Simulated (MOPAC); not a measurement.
**CH5BOS (SMILES CB(O)S): PM6-D3H4X**

Aim: the vertical ionisation energy of CH5BOS at PM6-D3H4X, from 2 runs. 

The results are computed with MOPAC 23.2.5.

3 further runs of the same task are left out: 2 that didn't finish, 1 set aside as unsound or not needed.

## Step 1: The molecule

The species is CH5BOS (9 atoms), meant as a singlet with charge 0. As SMILES, `CB(O)S`. Geometry: optimised at PM6-D3H4X. This is one conformer, not always the lowest.

Bond lengths: C1–B2 1.565 Å, B2–O3 1.354 Å, B2–S4 1.817 Å, C1–H5 1.108 Å, C1–H6 1.108 Å, C1–H7 1.110 Å, O3–H8 0.945 Å, S4–H9 1.351 Å. Some angles: C1–B2–O3 119.0°, C1–B2–S4 124.9°, O3–B2–S4 116.2°, B2–C1–H5 109.0°, B2–C1–H6 109.0°, B2–C1–H7 108.1°, B2–O3–H8 123.4°, B2–S4–H9 100.9°, H5–C1–H6 110.5°, H5–C1–H7 110.0°.

## Step 2: Vibrational wavenumbers at PM6-D3H4X

Contents of mol.mop:

```
PM6-D3H4X FORCE THERMO AUX(PRECISION=6) T=10M THREADS=1
CH5BOS charge 0

C      0.236585 +1     0.869490 +1    -0.690054 +1
B      0.080919 +1    -0.447058 +1     0.142117 +1
O      0.859944 +1    -1.511135 +1    -0.162918 +1
S     -1.084769 +1    -0.675207 +1     1.516495 +1
H     -0.728140 +1     1.102289 +1    -1.181792 +1
H      0.534608 +1     1.692719 +1    -0.011706 +1
H      1.023489 +1     0.703652 +1    -1.455601 +1
H      0.818849 +1    -2.335515 +1     0.297222 +1
H     -1.681167 +1     0.536461 +1     1.550245 +1
```

Launch:

```
$ mopac mol.mop
```

mol.out:

```text
MOPAC v23.2.5
PM6-D3H4X CALCULATION RESULTS
[...]
           Empirical Formula: C H5 O B S  =     9 atoms
      MOLECULAR POINT GROUP   :   Cs
[...]
 DIPOLE           X         Y         Z       TOTAL
 POINT-CHG.    -1.426    -0.054     0.000     1.427
 HYBRID         0.661    -0.032    -0.000     0.662
 SUM           -0.765    -0.087     0.000     0.770
          GRADIENT NORM =   0.00826
[...]
          ZERO POINT ENERGY      36.282 KCAL/MOL
[...]
 FREQUENCY            85.75         C 1 -- H 5         +34.1% (676.5%)      0.2%
[...]
 FREQUENCY           244.49         C 1 -- B 2         +23.8% (238.9%)      0.2%
[...]
 FREQUENCY          2668.81         C 1 -- H 7         +65.6% ( 84.1%)     99.4%
[...]
 FREQUENCY          2671.58         C 1 -- H 6         +49.2% ( 72.8%)     98.0%
[...]
 FREQUENCY          2694.62         S 4 -- H 9         +99.7% ( 99.9%)    100.0%
[...]
 FREQUENCY          2842.55         C 1 -- H 5         +33.5% ( 54.4%)     98.2%
[...]
   TEMP. (K)   PARTITION FUNCTION   H.O.F.    ENTHALPY  HEAT CAPACITY ENTROPY
                                   KCAL/MOL   CAL/MOLE    CAL/K/MOL  CAL/K/MOL
 298.00  VIB.     0.1177D+02                  2018.1402    14.2901    11.6713
         ROT.     0.8169D+05                   888.2803     2.9808    25.4575
         INT.     0.9612D+06                  2906.4205    17.2709    37.1287
         TRA.     0.6395D+27                  1480.4672     4.9680    38.8946
         TOT.                      -98.485    4386.8877    22.2389    76.0233
 200.00  VIB.     0.3962D+01                   844.6893     9.5398     6.9593
         ROT.     0.4491D+05                   596.1613     2.9808    24.2688
[...]
           FORCE CONSTANT IN CARTESIAN COORDINATES (Millidynes/A)
    ATOM   CHEMICAL       X               Y               Z
   NUMBER   SYMBOL  FORCE CONSTANT  FORCE CONSTANT  FORCE CONSTANT
      1       C        6.505015        6.047138        5.846156
      2       B        7.747587        6.608378        1.429944
      3       O        4.803263        4.672842        0.424480
      4       S        3.603503        4.446866        0.118915
      5       H        0.911656        1.392007        3.001950
      6       H        0.911577        1.392123        3.001914
      7       H        0.900664        3.810059        0.620886
      8       H        3.136157        0.570814        0.165383
      9       H        2.115761        2.351022        0.036121
[...]
 * JOB ENDED NORMALLY *
[...]
```

Run time: 0.22 s. Hardware: 1 thread of Arm Neoverse N1, shared host.

## Step 3: The doublet cation: the energy at PM6-D3H4X

Contents of input.mop:

```
disp charge=1 uhf 1scf pm6-d3h4x threads=1 aux(precision=6)
CH5BOS, PM6-D3H4X

C      0.236585 +1     0.869490 +1    -0.690054 +1
B      0.080919 +1    -0.447058 +1     0.142117 +1
O      0.859944 +1    -1.511135 +1    -0.162918 +1
S     -1.084769 +1    -0.675207 +1     1.516495 +1
H     -0.728140 +1     1.102289 +1    -1.181792 +1
H      0.534608 +1     1.692719 +1    -0.011706 +1
H      1.023489 +1     0.703652 +1    -1.455601 +1
H      0.818849 +1    -2.335515 +1     0.297222 +1
H     -1.681167 +1     0.536461 +1     1.550245 +1
```

Launch:

```
$ mopac input.mop
```

input.out:

```text
MOPAC v23.2.5
PM6-D3H4X CALCULATION RESULTS
[...]
           Empirical Formula: C H5 O B S  =     9 atoms
      MOLECULAR POINT GROUP   :   Cs
[...]
     SCF FIELD WAS ACHIEVED
[...]
                              SUM =        113.04069 KCAL/MOL = FINAL HEAT OF FORMATION
          TOTAL ENERGY            =       -705.17284 EV
          ELECTRONIC ENERGY       =      -2046.65176 EV
          CORE-CORE REPULSION     =       1341.47892 EV
          COSMO AREA              =        111.24 SQUARE ANGSTROMS
          COSMO VOLUME            =         97.44 CUBIC ANGSTROMS
          IONIZATION POTENTIAL    =         15.674654 EV
          ALPHA SOMO LUMO (EV)    =        -16.042 -6.467
          BETA  SOMO LUMO (EV)    =        -15.675 -8.855
          NO. OF ALPHA ELECTRONS  =         12
          NO. OF BETA  ELECTRONS  =         11
          MOLECULAR WEIGHT        =         75.9199         POINT GROUP:  Cs
[...]
                             CARTESIAN COORDINATES
   1    C        0.236585000     0.869490000    -0.690054000
   2    B        0.080919000    -0.447058000     0.142117000
   3    O        0.859944000    -1.511135000    -0.162918000
   4    S       -1.084769000    -0.675207000     1.516495000
   5    H       -0.728140000     1.102289000    -1.181792000
   6    H        0.534608000     1.692719000    -0.011706000
   7    H        1.023489000     0.703652000    -1.455601000
   8    H        0.818849000    -2.335515000     0.297222000
   9    H       -1.681167000     0.536461000     1.550245000
           Empirical Formula: C H5 O B S  =     9 atoms
      MOLECULAR POINT GROUP   :   Cs
[...]
              NET ATOMIC CHARGES AND DIPOLE CONTRIBUTIONS
  ATOM NO.   TYPE          CHARGE      No. of ELECS.   s-Pop       p-Pop       d-Pop
    1          C          -0.588828        4.5888     1.10651     3.48232
    2          B           0.436239        2.5638     0.98777     1.57599
    3          O          -0.416214        6.4162     1.69366     4.72255
    4          S           0.402426        5.5976     1.89012     3.53509     0.17237
    5          H           0.196436        0.8036     0.80356
    6          H           0.196402        0.8036     0.80360
    7          H           0.222648        0.7774     0.77735
    8          H           0.352112        0.6479     0.64789
    9          H           0.198779        0.8012     0.80122
 DIPOLE           X         Y         Z       TOTAL
 POINT-CHG.    -2.527     0.707     2.374     3.539
 HYBRID        -0.206    -0.670     0.560     0.897
 SUM           -2.733     0.037     2.934     4.010
[...]
                    (S**2)  =    0.762434
[...]
 * JOB ENDED NORMALLY *
[...]
```

Wall time 0.06 s (1 thread of Arm Neoverse N1, shared host).

## Step 4: Summary of results

Level: PM6-D3H4X.

```
                                          quantity           value
               run 2, PM6-D3H4X: heat of formation  -98.5 kcal/mol
      run 2, PM6-D3H4X: lowest harmonic wavenumber         86 cm⁻¹
     run 2, PM6-D3H4X: highest harmonic wavenumber       2843 cm⁻¹
               run 2, PM6-D3H4X: zero-point energy    151.8 kJ/mol
                      doublet cation: total energy    -25.91462 Eh
        doublet cation: HOMO energy (over α and β)       -15.68 eV
        doublet cation: LUMO energy (over α and β)        -8.86 eV
                 doublet cation: dispersion energy    -2.57 kJ/mol
                 doublet cation: heat of formation  113.0 kcal/mol
                              doublet cation: ⟨S²⟩           0.762
vertical ionisation energy (to the doublet cation)        9.173 eV
```

**Reading.** Removing an electron at fixed nuclei costs 9.17 eV (885 kJ/mol). All 21 modes (run 2, PM6-D3H4X) are real, so the shape is a minimum at this level.
